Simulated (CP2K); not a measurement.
# CH4FGeN (SMILES [H]/N=[C](/F)[GeH3]): PM3

What is the vertical ionisation energy of CH4FGeN at PM3? 

The calculation is run with CP2K 2026.2.

9 further runs of the same task are left out: 4 that didn't finish, 5 set aside as unsound or not needed.

## Step 1: The molecule

CH4FGeN has 8 atoms, charge 0, and is taken as a singlet. SMILES: `[H]/N=[C](/F)[GeH3]`. The coordinates come from a PBE0-D4/def2-TZVP relaxation.

Bond lengths: N1–C2 1.246 Å, C2–F3 1.346 Å, C2–Ge4 1.978 Å, N1–H5 1.016 Å, Ge4–H6 1.532 Å, Ge4–H7 1.534 Å, Ge4–H8 1.532 Å. Angles: N1–C2–F3 117.4°, N1–C2–Ge4 131.1°, F3–C2–Ge4 111.5°, C2–N1–H5 111.2°, C2–Ge4–H6 108.9°, C2–Ge4–H7 106.6°, C2–Ge4–H8 108.9°, H6–Ge4–H7 111.0°, H6–Ge4–H8 110.4°, H7–Ge4–H8 111.0°.

## Step 2: The energy at PM3

Contents of calc.inp:

```
&GLOBAL
   PROJECT_NAME calc
   RUN_TYPE ENERGY
   PRINT_LEVEL MEDIUM
&END GLOBAL
&FORCE_EVAL
   METHOD Quickstep
   &DFT
      CHARGE 0
      MULTIPLICITY 1
      &QS
         METHOD PM3
         EPS_DEFAULT 1.0E-10
         &SE
            &COULOMB
               CUTOFF [angstrom] 50
               RC_RANGE [angstrom] 0
            &END COULOMB
            &EXCHANGE
               CUTOFF [angstrom] 50
               RC_RANGE [angstrom] 0
            &END EXCHANGE
         &END SE
      &END QS
      &POISSON
         PERIODIC NONE
         POISSON_SOLVER ANALYTIC
      &END POISSON
      &SCF
         SCF_GUESS ATOMIC
         EPS_SCF 1.0E-06
         MAX_SCF 50
         &OT ON
            MINIMIZER DIIS
            PRECONDITIONER FULL_ALL
         &END OT
         &OUTER_SCF
            EPS_SCF 1.0E-06
            MAX_SCF 10
         &END OUTER_SCF
      &END SCF
      &PRINT
         &MOMENTS
            PERIODIC F
            REFERENCE COM
            MAX_MOMENT 1
         &END MOMENTS
         &MO_CUBES
            NLUMO 3
            NHOMO -1
            WRITE_CUBE F
         &END MO_CUBES
         &HIRSHFELD OFF
         &END HIRSHFELD
      &END PRINT
   &END DFT
   &SUBSYS
      &CELL
         ABC [angstrom] 13.7 12.5 13.3
         PERIODIC NONE
      &END CELL
      &COORD
         N      8.681050     6.708650     6.227250
         C      7.693250     6.513650     6.961350
         F      7.922550     6.359250     8.278150
         Ge     5.765250     6.382550     6.540250
         H      8.402350     6.811750     5.255850
         H      5.018950     7.493250     7.286050
         H      5.635450     6.557950     5.021850
         H      5.254450     5.006750     6.979450
      &END COORD
   &END SUBSYS
&END FORCE_EVAL
```

Command:

```console
$ OMP_NUM_THREADS=1 cp2k.psmp -i calc.inp > calc.out 2>&1
```

The log of the run:

```text
CP2K| version string:                                       CP2K version 2026.2
[...]
 GLOBAL| Method name                                                        CP2K
[...]
 GLOBAL| Run type                                                         ENERGY
[...]
                             - Atoms:                                          8
[...]
                             - Spherical basis functions:                     20
[...]
 Number of electrons:                                                         24
[...]
     1 OT DIIS     0.15E+00    0.0     0.25330529       -28.6864355474 -2.87E+01
[...]
     3 OT DIIS     0.15E+00    0.0     0.00000088       -31.9172111078 -7.82E-10
  *** SCF run converged in     3 steps ***
  Core-core repulsion energy [eV]:                           1304.84640263001120
  Core Hamiltonian energy [eV]:                             -1418.64728181707255
  Two-electron integral energy [eV]:                        -1509.42120779550942
  Electronic energy [eV]:                                   -2173.35788571482726
  Total energy [eV]:                                         -868.51148308481595
  Atomic reference energy [eV]:                               868.71804108355127
  Heat of formation [kcal/mol]:                                 4.76334098729513
[...]
 SE_DIPOLE| Moment [Debye]          2.71706676       0.01356614       1.86644851
 SE_DIPOLE| Derivative [a.u.]       0.00000000       0.00000000       0.00000000
 *** WARNING in qs_scf_post_se.F:140 :: Printing of MO cube files not ***
 *** implemented for Semi-Empirical method.                           ***
 ENERGY| Total FORCE_EVAL ( QS ) energy [hartree]            -31.917211107789996
[...]
```

Wall time 0.5 s (1 thread of Arm Neoverse V2, shared host).

## Step 3: The doublet cation at the same level

Contents of calc.inp:

```
&GLOBAL
  PROJECT_NAME calc
  RUN_TYPE ENERGY
  PRINT_LEVEL MEDIUM
&END GLOBAL

&FORCE_EVAL
  METHOD QS
  &DFT
    CHARGE 1
    MULTIPLICITY 2
    LSD T
    &QS
      METHOD PM3
      EPS_DEFAULT 1.0E-10
      &SE
        &COULOMB
          CUTOFF [angstrom] 50
          RC_RANGE [angstrom] 0
        &END COULOMB
        &EXCHANGE
          CUTOFF [angstrom] 50
          RC_RANGE [angstrom] 0
        &END EXCHANGE
      &END SE
    &END QS
    ! isolated system
    &POISSON
      PERIODIC NONE
      POISSON_SOLVER ANALYTIC
    &END POISSON
    &SCF
      SCF_GUESS ATOMIC
      EPS_SCF 1.0E-06
      MAX_SCF 50
      &OT
        MINIMIZER DIIS
        PRECONDITIONER FULL_ALL
      &END OT
      &OUTER_SCF
        EPS_SCF 1.0E-06
        MAX_SCF 10
      &END OUTER_SCF
    &END SCF
    ! extra output
    &PRINT
      &MOMENTS
        PERIODIC F
        REFERENCE COM
        MAX_MOMENT 1
      &END MOMENTS
      &MO_CUBES
        NLUMO 3
        NHOMO -1
        WRITE_CUBE F
      &END MO_CUBES
      &HIRSHFELD OFF
      &END HIRSHFELD
    &END PRINT
  &END DFT
  ! atoms, cell and kinds
  &SUBSYS
    &CELL
      ABC 13.7 12.5 13.3
      PERIODIC NONE
    &END CELL
    &COORD
      N      8.681050     6.708650     6.227250
      C      7.693250     6.513650     6.961350
      F      7.922550     6.359250     8.278150
      Ge     5.765250     6.382550     6.540250
      H      8.402350     6.811750     5.255850
      H      5.018950     7.493250     7.286050
      H      5.635450     6.557950     5.021850
      H      5.254450     5.006750     6.979450
    &END COORD
  &END SUBSYS
&END FORCE_EVAL
```

Command:

```console
$ OMP_NUM_THREADS=1 cp2k.psmp calc.inp > calc.out
```

The log of the run:

```text
CP2K| version string:                                       CP2K version 2026.2
[...]
 GLOBAL| Method name                                                        CP2K
[...]
 GLOBAL| Run type                                                         ENERGY
[...]
                             - Atoms:                                          8
[...]
                             - Spherical basis functions:                     20
[...]
 Number of electrons:                                                         12
[...]
     1 OT DIIS     0.15E+00    0.0     0.13735580       -28.3368928794 -2.83E+01
[...]
    17 OT DIIS     0.15E+00    0.0     0.00000065       -31.5592828636 -1.53E-09
  *** SCF run converged in    17 steps ***
  Core-core repulsion energy [eV]:                           1304.84640263001120
  Core Hamiltonian energy [eV]:                             -1376.06658566543319
  Two-electron integral energy [eV]:                        -1575.10315440748695
  Electronic energy [eV]:                                   -2163.61816286917656
  Total energy [eV]:                                         -858.77176023916536
  Atomic reference energy [eV]:                               868.71804108355127
  Heat of formation [kcal/mol]:                               229.36670333414395
[...]
 SE_DIPOLE| Moment [Debye]         -3.58179842      -0.73005061       2.82798318
 SE_DIPOLE| Derivative [a.u.]       0.00000000       0.00000000       0.00000000
 *** WARNING in qs_scf_post_se.F:140 :: Printing of MO cube files not ***
 *** implemented for Semi-Empirical method.                           ***
 ENERGY| Total FORCE_EVAL ( QS ) energy [hartree]            -31.559282863603915
[...]
```

Wall time 0.96 s (1 thread of Arm Neoverse V2, shared host).

## Step 4: What came out

Level: PM3.

| quantity | value |
| --- | --- |
| singlet CH4FGeN: total energy | -31.91721 Eh |
| singlet CH4FGeN: dipole moment | 3.30 D |
| singlet CH4FGeN: heat of formation | 4.8 kcal/mol |
| doublet cation: total energy | -31.55928 Eh |
| doublet cation: heat of formation | 229.4 kcal/mol |
| vertical ionisation energy (to the doublet cation) | 9.740 eV |

The vertical ionisation energy comes to 9.74 eV (940 kJ/mol).
